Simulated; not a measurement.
# GdO (F-43m): a series of runs

Aim: see how the results for GdO move with the level of theory and the settings. Levels: LDA+U, PBE. Tasks: band structure, phonons.

Program: an electronic-structure code. These are calculated values, not measurements. Logs are shortened: lines on timing, memory, paths and dates and some standing lists are left out, and cuts for length are marked.

## (1) Starting point

Symmetry: F-43m, No. 216, cubic system. Conventional cell: a = 5.400 Å, b = 5.400 Å, c = 5.400 Å, α = 90.00°, β = 90.00°, γ = 90.00°. Around Gd (site symmetry -43m) lie 4 O at 2.34 Å. O (site symmetry -43m) is surrounded by 4 Gd at 2.34 Å.

The cell comes from a database or a generator and needn't be the stable form of this composition.

## (2) Band structure, LDA+U, collinear spin, ferromagnetic start

input.yaml reads:

```yaml
crystal:
  lattice:
    - [0.0, 2.7, 2.7]
    - [2.7, 0.0, 2.7]
    - [2.7, 2.7, 0.0]
  atoms:
    - { symbol: Gd, position: [0.0, 0.0, 0.0], spin: 7.0 }
    - { symbol: O, position: [0.25, 0.25, 0.25] }
hamiltonian:
  xc: lda
  pseudopotentials: { kind: paw }
  hubbard: { sites: [{ species: Gd, l: f, u_eff: 5.0 }] }
magnetization:
  spin_polarized: true
kpoints:
  mp_grid: { grid: [9, 9, 9] }
  band_path:
    path:
      - [[0.0, 0.0, 0.0], [0.5, 0.0, 0.5], [0.5, 0.25, 0.75], [0.375, 0.375, 0.75], [0.0, 0.0, 0.0], [0.5, 0.5, 0.5], [0.625, 0.25, 0.625], [0.5, 0.25, 0.75], [0.5, 0.5, 0.5], [0.375, 0.375, 0.75]]
      - [[0.625, 0.25, 0.625], [0.5, 0.0, 0.5]]
    npoints: 14
scf:
  occupations: { method: fermi_dirac, width: 0.05 }
  n_extra_bands: 6
output:
  forces: true
  stress: true
  eigenvalues: true
  fatbands: true
```

Potentials or basis: built-in PAW.

Started as:

```sh
$ dft run input.yaml --threads 2 --pin off --max-ram 5632MiB --backend cpu --events-out ev --progress --plain --runs-dir out
```

Standard output:

```text
Warning: the band count 18 (scf.n_extra_bands) hosts the net moment |M| = 7.0000 μB (N_el = 24) but caps the reachable moment at 2·n_bands − N_el = 12.0000 μB, below the 20 bands that the automatic rule leaves for it — a moment growing past the seed, or the majority channel's smearing tail, pins there with fewer empty majority states than that count leaves; raise or omit scf.n_extra_bands unless the cap is intended
Warning: RAYON_NUM_THREADS=2 ignored (pool sized by the plan → 2); use --threads N
Gd: projections on atomic orbitals take those of the free atom [Kr 4d10] 4f7 5s2 5p6 5d1 6s2, of charge +0.00 (hamiltonian.pseudopotentials.projection_atoms); the dataset's partial waves leave at most 2.5e-4 of an orbital's norm unspanned inside its sphere
O: projections on atomic orbitals take those of the free atom [He] 2s2 2p4, of charge +0.00 (hamiltonian.pseudopotentials.projection_atoms); the dataset's partial waves leave at most 1.9e-8 of an orbital's norm unspanned inside its sphere
scf.n_extra_bands = 6 over 12 filled bands (N_el = 24.0): the run solves 18 bands
Engine: dft, x86_64-unknown-linux-gnu
Pseudopotentials: kind: paw
Pseudopotential: Gd, paw, valence charge 18, recommended cutoff 420 eV (normal), Gd.paw
Pseudopotential: O, paw, valence charge 6, recommended cutoff 420 eV (normal), O.paw
Functional definition: SPW92
  exchange = slater_x
  correlation = pw_c
Crystal: 2 atoms, lattice volume = 39.366 Å³
Basis set: ecut = 420 eV, 749 PW (Γ)
Bands: 18, of which v1, the nominal top of the filled ones, is band 12 counted from 1 (11 counted from 0)
Symmetry: 24 space group operations
Space group: F-43m (ITA 216), of the structure as read, at distance tolerance 3.4e-5 Å
Magnetic group: BNS 216.74 (UNI 1576), of the structure as read, at distance tolerance 3.4e-5 Å
k-points: 35 of 729 (time reversal used)
Non-local potential: Gd, projectors of the file, l = 0: 3, l = 1: 2, l = 2: 2, l = 3: 3
Non-local potential: O, projectors of the file, l = 0: 2, l = 1: 2, l = 2: 1
PAW form: soft (Blöchl's): semilocal exchange-correlation on the pseudo side does not see the compensation charge
PAW frozen core: Gd, regenerated for the run's functional, and the local potential with it (the file was generated under x = pbe(κ = 0.804, μ = 0.2195149727645171), c = pbe(β = 0.06672455060314922))
PAW frozen core: O, regenerated for the run's functional, and the local potential with it (the file was generated under x = pbe(κ = 0.804, μ = 0.2195149727645171), c = pbe(β = 0.06672455060314922))
PAW one-centre angular grid: Gd, 590 points (default); XC on 64 Gauss nodes
PAW one-centre angular grid: O, 110 points (default); XC on 64 Gauss nodes
Initial density: superposition of atomic densities (chi_scale 0.1, normalization cell, long waves kept (reshape's long-wave potential 0.00 eV rms))
Starting moments: Σ|m| = 7 μB on 1 of 2 sites
Initial wavefunctions: pseudopotential atomic-orbital guess
Functional: x = slater, c = lda
[... 11 lines left out ...]
SCF iter   9: F=—  HF=-9684.745834 eV  |F-HF|=—  |Δ(HF+E_count)|=   9.79e-5  Δρ=3.62e-4 (↑2.67e-4 ↓3.62e-4)  dr2=3.08e-5  dr2_m=2.82e-5  M=7.837 μB ∫|m|=7.850 μB  β_m=0.97  ethr=5.26e-7  ⟨swp⟩=2.0  Hψ=2400  notcnv=0  defer=11
SCF iter  10: F=—  HF=-9684.745949 eV  |F-HF|=—  |Δ(HF+E_count)|=   1.15e-4  Δρ=7.33e-5 (↑4.79e-5 ↓7.33e-5)  dr2=1.54e-6  dr2_m=1.07e-6  M=7.836 μB ∫|m|=7.849 μB  β_m=0.98  ethr=1.29e-7  ⟨swp⟩=2.0  Hψ=1985  notcnv=0  defer=13
SCF iter  11: F=—  HF=-9684.745954 eV  |F-HF|=—  |Δ(HF+E_count)|=   4.38e-6  Δρ=1.96e-5 (↑1.34e-5 ↓1.96e-5)  dr2=1.55e-7  dr2_m=6.89e-8  M=7.836 μB ∫|m|=7.849 μB  β_m=0.99  ethr=6.41e-9  ⟨swp⟩=3.0  Hψ=2208  notcnv=0  defer=13
SCF iter  12: F=—  HF=-9684.745954 eV  |F-HF|=—  |Δ(HF+E_count)|=   2.71e-7  Δρ=5.24e-6 (↑2.66e-6 ↓5.24e-6)  dr2=1.08e-8  dr2_m=3.44e-9  M=7.836 μB ∫|m|=7.849 μB  β_m=0.87  ethr=6.46e-10  ⟨swp⟩=2.0  Hψ=1982  notcnv=0  defer=13
SCF iter  13: F=-9684.745954 eV  HF=-9684.745954 eV  |F-HF|=9.26e-10  |Δ(HF+E_count)|=   9.33e-9  Δρ=1.12e-6 (↑1.12e-6 ↓1.05e-6)  dr2=1.70e-9  dr2_m=5.53e-11  M=7.836 μB ∫|m|=7.849 μB  ethr=4.51e-11  ⟨swp⟩=2.8  Hψ=4582  notcnv=0
SCF 1 converged in 13 iterations: F = -9684.745954 eV  dr2 = 1.70e-9
NSCF: frozen V_eff on 142 k-points
SCF converged after 13 iterations
Magnetization: 7.8358 μB (15.9179 up, 8.0821 down)
Absolute magnetization: 7.8494 μB (∫|ρ↑−ρ↓|, with the PAW one-centre terms)
Spin contamination: 0.0084 ħ² per cell (⟨S²⟩ above its minimum at these occupations)
Per-site moments (μB) at R_I (Å): [(7.002022155674473, 0.9645357934649187), (0.008313237791038049, 0.9645357934649187)]
Free energy (F): -9684.745954 eV
Harris-Foulkes:  -9684.745954 eV  (|F-HF|=9.26e-10)
Internal energy: -9684.738713 eV  (E = F + TS)
E sigma→0 (E₀):  -9684.742334 eV
Entropy (-TS):   -0.007241 eV (-3.620 meV/atom)
Fermi energy:    12.292993 eV
--- Per-component energies (eV) ---
  E_band       = -55.894057
  E_kinetic    = 578.541985
  E_local      = -2489.803224  (includes V_loc(G=0)·N_el)
  E_nonlocal   = 342.349125
  E_hartree    = 1010.524433
  E_xc         = -304.942676
  E_vxc        = -347.139241  (∫ρ·V_xc dr)
  E_hubbard    = 0.100384  (on-site DFT+U / exact-exchange correction)
  E_vhub       = -17.374706  (the Hubbard potential's part of the band-sum identity)
  E_paw        = -6391.255664  (= ΣΔE_a)
  E_vpaw       = -143.518100  (= ΣTr[D̂ρ^β])
  E_aug_tail   = 0.002457  (compensation charges beyond the density's cutoff)
  E_ewald      = -2431.631488
  E_core_change = 1.375955  (= ΣΔE_core)
  E_smearing   = -0.007241  (= −TS)
  E_closure    = 0.000000  (closes the sum)
  Σ components = -9684.745954   (vs F -9684.745954, Δ=0.00e0)
--- Forces (eV/Å), atoms counted from 1 ---
  atom   1  Gd     0.00000000    -0.00000000    -0.00000000
  atom   2  O     -0.00000000     0.00000000    -0.00000000
  max |Σ_I F_I| component: 1.11e-16 eV/Å
--- Stress (GPa, compression-positive) ---
       -6.977351       0.000000      -0.000000
        0.000000      -6.977351      -0.000000
       -0.000000      -0.000000      -6.977351
  P = ⅓ Tr σ = -6.9774 GPa (-69.774 kbar)
--- Band table (eV; the first three rows and the last of 70) ---
  k-point 0 ↑: bands = ["-33.7420", "-10.9762", "-10.9762", "-10.9762", "-7.0242", "3.9875", "3.9875", "3.9875", "4.1445", "4.1687", "4.1687", "4.1687", "6.4825", "6.4825", "6.4825", "9.9080", "14.3973", "14.3973"]
  k-point 1 ↑: bands = ["-33.7376", "-11.0940", "-10.9853", "-10.9853", "-6.9141", "3.9896", "3.9951", "3.9951", "4.1538", "4.1567", "4.1567", "4.1690", "6.3632", "6.5436", "6.5436", "10.3862", "14.2027", "14.2027"]
  k-point 2 ↑: bands = ["-33.7267", "-11.3642", "-11.0081", "-11.0081", "-6.6700", "4.0000", "4.0109", "4.0109", "4.1341", "4.1341", "4.1659", "4.1699", "6.2690", "6.6824", "6.6824", "11.4083", "13.9720", "13.9720"]
  k-point 34 ↓: bands = ["-30.6404", "-10.0019", "-9.0006", "-8.8574", "-5.4020", "6.7488", "7.0449", "7.6649", "12.6815", "13.3476", "14.1058", "14.1174", "14.2206", "14.2536", "14.2953", "14.3997", "14.4478", "16.2866"]
Occupation matrices written to <dir>
```

Run time: 13 s. Hardware: 2 threads of Intel Xeon at 2.70GHz, shared host; peak memory 0.44 GiB.

Results:

```
Free energy            : -9684.7460 eV
Pressure               : -7.0 GPa
Band gap on the k mesh : none (metal or under the smearing width)
Net moment             : 7.84 μB per cell
Absolute moment        : 7.85 μB per cell
Site moments           : Gd +7.00; O +0.01 μB
```

Levels at the corners of the path, in eV from the Fermi level:
Spin up:
| point | band 12 | band 13 | band 14 | band 15 | band 16 | band 17 | band 18 |
| --- | --- | --- | --- | --- | --- | --- | --- |
| Γ | -8.12 | -5.81 | -5.81 | -5.81 | -2.38 | 2.10 | 2.10 |
| X | -8.14 | -6.39 | -4.67 | -4.67 | -1.01 | 0.70 | 3.65 |
| W | -8.13 | -5.70 | -5.29 | -4.66 | -1.03 | 0.41 | 2.88 |
| K | -8.14 | -5.98 | -4.88 | -4.86 | -1.05 | 0.84 | 2.41 |
| Γ | -8.12 | -5.81 | -5.81 | -5.81 | -2.38 | 2.10 | 2.10 |
| L | -8.12 | -5.58 | -5.41 | -5.41 | 0.06 | 2.04 | 2.04 |
| U | -8.14 | -5.98 | -4.88 | -4.86 | -1.05 | 0.84 | 2.41 |
| W | -8.13 | -5.70 | -5.29 | -4.66 | -1.03 | 0.41 | 2.88 |
| L | -8.12 | -5.58 | -5.41 | -5.41 | 0.06 | 2.04 | 2.04 |
| K | -8.14 | -5.98 | -4.88 | -4.86 | -1.05 | 0.84 | 2.41 |
| U | -8.14 | -5.98 | -4.88 | -4.86 | -1.05 | 0.84 | 2.41 |
| X | -8.14 | -6.39 | -4.67 | -4.67 | -1.01 | 0.70 | 3.65 |
Spin down:
| point | band 5 | band 6 | band 7 | band 8 | band 9 | band 10 | band 11 | band 12 |
| --- | --- | --- | --- | --- | --- | --- | --- | --- |
| Γ | -19.19 | -5.70 | -5.70 | -5.70 | -1.58 | 1.82 | 1.82 | 1.82 |
| X | -17.74 | -6.25 | -4.58 | -4.58 | 0.35 | 0.98 | 1.83 | 1.89 |
| W | -17.67 | -5.43 | -5.35 | -4.59 | 0.36 | 1.01 | 1.82 | 1.82 |
| K | -17.72 | -5.82 | -4.80 | -4.80 | 0.27 | 1.20 | 1.81 | 1.85 |
| Γ | -19.19 | -5.70 | -5.70 | -5.70 | -1.58 | 1.82 | 1.82 | 1.82 |
| L | -18.07 | -5.30 | -5.30 | -5.29 | 0.77 | 1.66 | 1.78 | 1.78 |
| U | -17.72 | -5.82 | -4.80 | -4.80 | 0.27 | 1.20 | 1.81 | 1.85 |
| W | -17.67 | -5.43 | -5.35 | -4.59 | 0.36 | 1.01 | 1.82 | 1.82 |
| L | -18.07 | -5.30 | -5.30 | -5.29 | 0.77 | 1.66 | 1.78 | 1.78 |
| K | -17.72 | -5.82 | -4.80 | -4.80 | 0.27 | 1.20 | 1.81 | 1.85 |
| U | -17.72 | -5.82 | -4.80 | -4.80 | 0.27 | 1.20 | 1.81 | 1.85 |
| X | -17.74 | -6.25 | -4.58 | -4.58 | 0.35 | 0.98 | 1.83 | 1.89 |

Eigenvalues of the final occupation matrices:
```
  site  spin  trace                         eigenvalues
site 1     1   6.99  1.00 1.00 1.00 1.00 1.00 1.00 1.00
site 1     2   0.04  0.00 0.00 0.00 0.00 0.00 0.00 0.01
```

Caveat: the magnetic or orbital state may not be the lowest; the pressure holds a Pulay correction of +0.4 GPa for the finite cutoff; spin-orbit coupling is left out, which moves the levels of the heavy elements; a cell with one magnetic atom can't hold antiferromagnetic order, which such compounds often take; the PAW data sets come from PBE, with cores solved anew for the run's functional, which leaves a small shift of forces and pressure. The state reached can hang on the start; a lower one may exist.

## (3) Phonons, PBE, collinear spin, ferromagnetic start

input.yaml reads:

```yaml
crystal:
  lattice:
    - [0.0, 2.7, 2.7]
    - [2.7, 0.0, 2.7]
    - [2.7, 2.7, 0.0]
  atoms:
    - { symbol: Gd, position: [0.0, 0.0, 0.0], spin: 7.0 }
    - { symbol: O, position: [0.25, 0.25, 0.25] }
hamiltonian:
  xc: pbe
  pseudopotentials: { kind: paw }
magnetization:
  spin_polarized: true
kpoints:
  mp_grid: { grid: [8, 8, 8] }
scf:
  occupations: { method: fermi_dirac, width: 0.05 }
phonons:
  method: dfpt
  qmesh: [2, 2, 2]
  temperatures: { t_max: 1000, t_step: 100 }
  qpath:
    path:
      - [[0.0, 0.0, 0.0], [0.5, 0.0, 0.5], [0.5, 0.25, 0.75], [0.375, 0.375, 0.75], [0.0, 0.0, 0.0], [0.5, 0.5, 0.5], [0.625, 0.25, 0.625], [0.5, 0.25, 0.75], [0.5, 0.5, 0.5], [0.375, 0.375, 0.75]]
      - [[0.625, 0.25, 0.625], [0.5, 0.0, 0.5]]
    npoints: 8
```

Potentials or basis: built-in PAW.

Started as:

```sh
$ dft run input.yaml --threads 2 --pin off --max-ram 5632MiB --backend cpu --events-out ev --progress --plain --runs-dir out
```

Standard output:

```text
Warning: phonons: the dynamical matrix that this run interpolates holds no multipole term above the dipole-dipole one, and a site of this crystal is no centre of inversion, so its interpolated transverse optical and acoustic branches and sound speeds can stay off near Gamma, and the density of states and the thermodynamics with them. What a run solves at a wave vector of phonons.qpoints, Gamma apart, where the deck admits one, is free of this, and under fd what a larger phonons.supercell samples
Warning: RAYON_NUM_THREADS=2 ignored (pool sized by the plan → 2); use --threads N
Engine: dft, x86_64-unknown-linux-gnu
Pseudopotentials: kind: paw
Pseudopotential: Gd, paw, valence charge 18, recommended cutoff 420 eV (normal), Gd.paw
Pseudopotential: O, paw, valence charge 6, recommended cutoff 420 eV (normal), O.paw
Functional definition: PBE
  parameter kappa = 0.804
  parameter beta = 0.06672455060314922
  exchange = pbe_x(kappa = kappa, mu = beta*pi^2/3)
[... 85 lines left out ...]
--- Phonons (Γ-DFPT): 2 representative perturbations + reference (Σ response iterations 6) ---
  ASR residual: 5.963e-4 → 0.000e0 eV/Å²; symmetrization residual: 1.248e-7 eV/Å²
  ASR residual per site (eV/Å²): 5.96e-4 1.12e-5
  Γ frequencies (cm⁻¹): 0.00 0.00 0.00 154.83 154.83 154.83
--- Phonons (arbitrary-q DFPT): 3 irreducible q on the 2×2×2 mesh ---
  q = [0.0000, 0.0000, 0.0000] (star 1, of the zone-centre solve; hermiticity 1.95e-7, symmetrization 2.04e-12): -0.00 0.00 0.00 154.83 154.83 154.83
  q = [0.0000, 0.0000, -0.5000] (star 4, 2 solved perturbations on 150 of 512 k-point pairs; hermiticity 2.90e-7, symmetrization 1.74e-12): 72.58 72.58 118.55 259.03 259.03 264.81
  q = [0.0000, -0.5000, -0.5000] (star 3, 4 solved perturbations in 308 linear systems a pass and spin channel, the states on 95 of 512 k-point pairs; hermiticity 4.79e-7, symmetrization 1.27e-12): 95.31 95.31 101.00 263.71 263.71 283.82
  sum rule: each row above includes the acoustic sum rule's correction from the zone centre's row sums; it moved no ω² by more than (1.02 cm⁻¹)²
  mesh force constants: q→R imaginary residual 8.58e-18; ASR residual 5.963e-4 → 0.000e0 eV/Å²; symmetrization residual 1.261e-15 eV/Å²
  interpolated dispersion: 82 rows × 6 modes
  density of states and harmonic sums: on the 20×20×20 q-mesh, interpolated from the force constants of a 2×2×2 supercell (no non-analytic term)
  largest difference from the sums on the solved wave vectors: F 8.08e-2 eV, S 1.13e-4 and C_V 3.23e-5 eV/K
  zero-point energy: 0.063058 eV/cell   skipped modes (ω ≤ 0): 3   left out of the sums: 6.25e-5 of the cell's modes: C_V's classical limit lies that fraction below 3 k_B per atom; for a crystal, a wire or a layer, F and S can be off by more, and a phonons.interpolated_qmesh denser along its periods is the remedy for the sampling
```

Wall time 70 s (2 threads of Intel Xeon at 2.70GHz, shared host); peak memory 0.95 GiB.

What came out:

| Item | Value |
| --- | --- |
| Free energy | -9902.5401 eV |
| Band gap on the k mesh | none (metal or under the smearing width) |
| Net moment | 7.53 μB per cell |
| Absolute moment | 7.56 μB per cell |
| Site moments | Gd +6.82; O -0.01 μB |
| Highest phonon frequency | 284 cm⁻¹ |

Phonon frequencies in cm⁻¹ (negative: imaginary):
```tsv
q point	frequencies
(0.000, 0.000, 0.000)	0 0 0 155 155 155
(0.000, 0.000, -0.500)	73 73 119 259 259 265
(0.000, -0.500, -0.500)	95 95 101 264 264 284
```

Caveat: spin-orbit coupling is left out, which moves the levels of the heavy elements; the q mesh is small, so phonon branches between its points and thermal values are rough; a cell with one magnetic atom can't hold antiferromagnetic order, which such compounds often take; without U or exact exchange the f levels are misplaced, which can close gaps and shift moments and volumes; some levels weren't fully converged.
